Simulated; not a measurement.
**C3H8Si (SMILES CC(C)[SiH]): wB97M-V/6-31G(d) (spherical functions)**

Aim: the vertical ionisation energy of C3H8Si at wB97M-V/6-31G* (spherical functions), from 2 runs. 

Program for the calculation: unnamed code.

62 further runs of the same task are left out: 62 set aside as unsound or not needed.

### 1 The structure to begin with

C3H8Si has 12 atoms, charge 0, and is taken as a singlet. SMILES: `CC(C)[SiH]`. The coordinates come from a PBE0-D4/def2-TZVP relaxation. This is one conformer, not always the lowest.

Bond lengths: C1–C2 1.513 Å, C2–C3 1.532 Å, C2–Si4 1.900 Å, C1–H5 1.093 Å, C1–H6 1.093 Å, C1–H7 1.096 Å, C2–H8 1.091 Å, C3–H9 1.089 Å, C3–H10 1.146 Å, C3–H11 1.090 Å, Si4–H12 1.529 Å. Some angles: C1–C2–C3 114.4°, C1–C2–Si4 122.7°, C3–C2–Si4 84.0°, C1–C2–H8 111.2°, C3–C2–H8 110.2°, Si4–C2–H8 111.4°, C2–C1–H5 111.1°, C2–C1–H6 110.7°, C2–C1–H7 112.0°, C2–C3–H9 112.0°.

### 2 A single-point energy at wB97M-V/6-31G(d) (spherical functions)

File job.yaml:

```yaml
basis:
  gaussian:
    orbitals: 6-31G_st_-spherical.json
crystal:
  periodic: [false, false, false]
  atoms:
    - {symbol: C, position_ang: [-0.253100, 0.907000, -1.062800]}
    - {symbol: C, position_ang: [0.097600, -0.436300, -0.460200]}
    - {symbol: C, position_ang: [0.789900, -0.357500, 0.904100]}
    - {symbol: Si, position_ang: [-1.169000, -1.505700, 0.467600]}
    - {symbol: H, position_ang: [-0.840100, 0.787500, -1.976500]}
    - {symbol: H, position_ang: [-0.850600, 1.498900, -0.364400]}
    - {symbol: H, position_ang: [0.640200, 1.486400, -1.322400]}
    - {symbol: H, position_ang: [0.694200, -1.034400, -1.150400]}
    - {symbol: H, position_ang: [0.750400, 0.645900, 1.325000]}
    - {symbol: H, position_ang: [0.284700, -1.010900, 1.698600]}
    - {symbol: H, position_ang: [1.807500, -0.747500, 0.908500]}
    - {symbol: H, position_ang: [-1.874800, -0.288600, 1.067000]}
hamiltonian:
  xc: {name: wB97M-V}
output: {orbitals: {seedname: orbitals}}
accuracy: high
```

The basis set 6-31G* is read from a file made from the Basis Set Exchange's data (not shown).

The run is started by

```bash
$ dft run job.yaml --threads 1 --pin off --max-ram 3480MiB --events-out events.jsonl --progress --plain --runs-dir runs
```

The log of the run:

```text
Warning: RAYON_NUM_THREADS=1 ignored (pool sized by the plan → 1); use --threads N
Functional definition: wB97M-V
  name "wB97M-V"
  parameter omega = 0.3/bohr
  parameter cx = 0.15
  parameter cx01 = 1.007
  parameter cx10 = 0.259
  parameter css00 = 0.443
  parameter css04 = -1.437
  parameter css10 = -4.535
  parameter css20 = -3.390
  parameter css43 = 4.278
  parameter cos00 = 1.000
  parameter cos10 = 1.358
  parameter cos20 = 2.924
  parameter cos21 = -8.812
  parameter cos60 = -1.390
  parameter cos61 = 9.142
  parameter b = 6.0
  parameter c = 0.01
  gx(w, u) = 1 - cx + cx01*u + cx10*w
  gss(w, u) = css00 + css04*u^4 + css10*w + css20*w^2 + css43*w^4*u^3
  gos(w, u) = cos00 + cos10*w + (cos20 + cos21*u)*w^2 + (cos60 + cos61*u)*w^6
  exchange = spin_sum(e_x_unif_sr(omega)*gx(b97_w, b97_u_x)) + cx*exact_x_sr(omega) + exact_x_lr(omega)
  correlation = spin_sum(e_c_pw_mod_same_spin*gss(b97_w, b97_u_same))
      + integral(e_c_pw_mod_opposite_spin*gos(b97_w_opposite, b97_u_opposite)) + vv10(b, c)
1918 factors; integrals over basis functions are off by at most 3.9e-9 eV
373 factors; integrals over basis functions are off by at most 2.3e-9 eV
mean field evaluation 1: about -11111.1752 eV, gradient 3.4e1 eV
mean field evaluation 2: about -11112.1125 eV, gradient 2.8e1 eV
mean field evaluation 4: about -11113.9962 eV, gradient 9.4e-1 eV
mean field evaluation 8: about -11114.1638 eV, gradient 5.2e-2 eV
mean field evaluation 16: about -11114.1638 eV, gradient 4.1e-5 eV
mean field -11114.16381911 eV, -408.4379869013 hartree, gradient 4.3e-8 eV, S^2 0.000000; 0 other end points of the search recorded, 0 dependent functions left out
reference -11114.16382297 eV, -408.4379870434 hartree; 20, 20 occupied and 56, 56 virtual orbitals, 1918 factors
Total energy: -11114.16382297 eV, -408.4379870434 hartree
```

Wall time 33 s (1 thread of Intel Xeon 6975P-C (Granite Rapids), shared host); peak memory 0.57 GiB.

### 3 The doublet cation at the same level

File run.yaml:

```yaml
crystal:
  periodic: [false, false, false]
  atoms:
    - symbol: C
      position_ang: [-0.253100, 0.907000, -1.062800]
    - symbol: C
      position_ang: [0.097600, -0.436300, -0.460200]
    - symbol: C
      position_ang: [0.789900, -0.357500, 0.904100]
    - symbol: Si
      position_ang: [-1.169000, -1.505700, 0.467600]
    - symbol: H
      position_ang: [-0.840100, 0.787500, -1.976500]
    - symbol: H
      position_ang: [-0.850600, 1.498900, -0.364400]
    - symbol: H
      position_ang: [0.640200, 1.486400, -1.322400]
    - symbol: H
      position_ang: [0.694200, -1.034400, -1.150400]
    - symbol: H
      position_ang: [0.750400, 0.645900, 1.325000]
    - symbol: H
      position_ang: [0.284700, -1.010900, 1.698600]
    - symbol: H
      position_ang: [1.807500, -0.747500, 0.908500]
    - symbol: H
      position_ang: [-1.874800, -0.288600, 1.067000]
basis:
  gaussian: {orbitals: 6-31G_st_-spherical.json}
total_charge: 1
magnetization: {spin_polarized: true, initial_magnetization: 1}
accuracy: high
output: {orbitals: {seedname: orbitals}}
hamiltonian: {xc: {name: wB97M-V}}
```

The basis set 6-31G* is read from a file made from the Basis Set Exchange's data (not shown).

The run is started by

```bash
$ dft run run.yaml --threads 1 --pin off --max-ram 3480MiB --events-out events.jsonl --progress --plain --runs-dir runs
```

The log of the run, shortened:

```text
Warning: RAYON_NUM_THREADS=1 ignored (pool sized by the plan → 1); use --threads N
[... 2 set-up lines as earlier in the session ...]
[...]
  gx(w, u) = 1 - cx + cx01*u + cx10*w
  gss(w, u) = css00 + css04*u^4 + css10*w + css20*w^2 + css43*w^4*u^3
  gos(w, u) = cos00 + cos10*w + (cos20 + cos21*u)*w^2 + (cos60 + cos61*u)*w^6
[...]
      + integral(e_c_pw_mod_opposite_spin*gos(b97_w_opposite, b97_u_opposite)) + vv10(b, c)
1918 factors; integrals over basis functions are off by at most 3.9e-9 eV
373 factors; integrals over basis functions are off by at most 2.3e-9 eV
[...]
mean field -11105.93490098 eV, -408.1355797378 hartree, gradient 6.8e-8 eV, S^2 0.753320; 0 other end points of the search recorded, 0 dependent functions left out
reference -11105.93490478 eV, -408.1355798774 hartree; 20, 19 occupied and 56, 57 virtual orbitals, 1918 factors
Total energy: -11105.93490478 eV, -408.1355798774 hartree
```

Wall time 60 s (1 thread of Intel Xeon 6975P-C (Granite Rapids), shared host); peak memory 1.1 GiB.

### 4 What came out

At wB97M-V/6-31G* (spherical functions):

| quantity | value |
| --- | --- |
| singlet C3H8Si: total energy | -408.43799 Eh |
| singlet C3H8Si: HOMO energy | -8.03 eV |
| singlet C3H8Si: LUMO energy | 0.74 eV |
| singlet C3H8Si: HOMO–LUMO gap | 8.77 eV |
| doublet cation: total energy | -408.13558 Eh |
| doublet cation: HOMO energy (highest over α and β) | -15.31 eV |
| doublet cation: LUMO energy (lowest over α and β) | -8.36 eV |
| doublet cation: ⟨S²⟩ | 0.753 |
| vertical ionisation energy (to the doublet cation) | 8.229 eV |

What this shows: The vertical ionisation energy comes to 8.23 eV (190 kcal/mol). −ε(HOMO) before ionisation, 8.03 eV, is 0.19 eV below this ionisation energy.
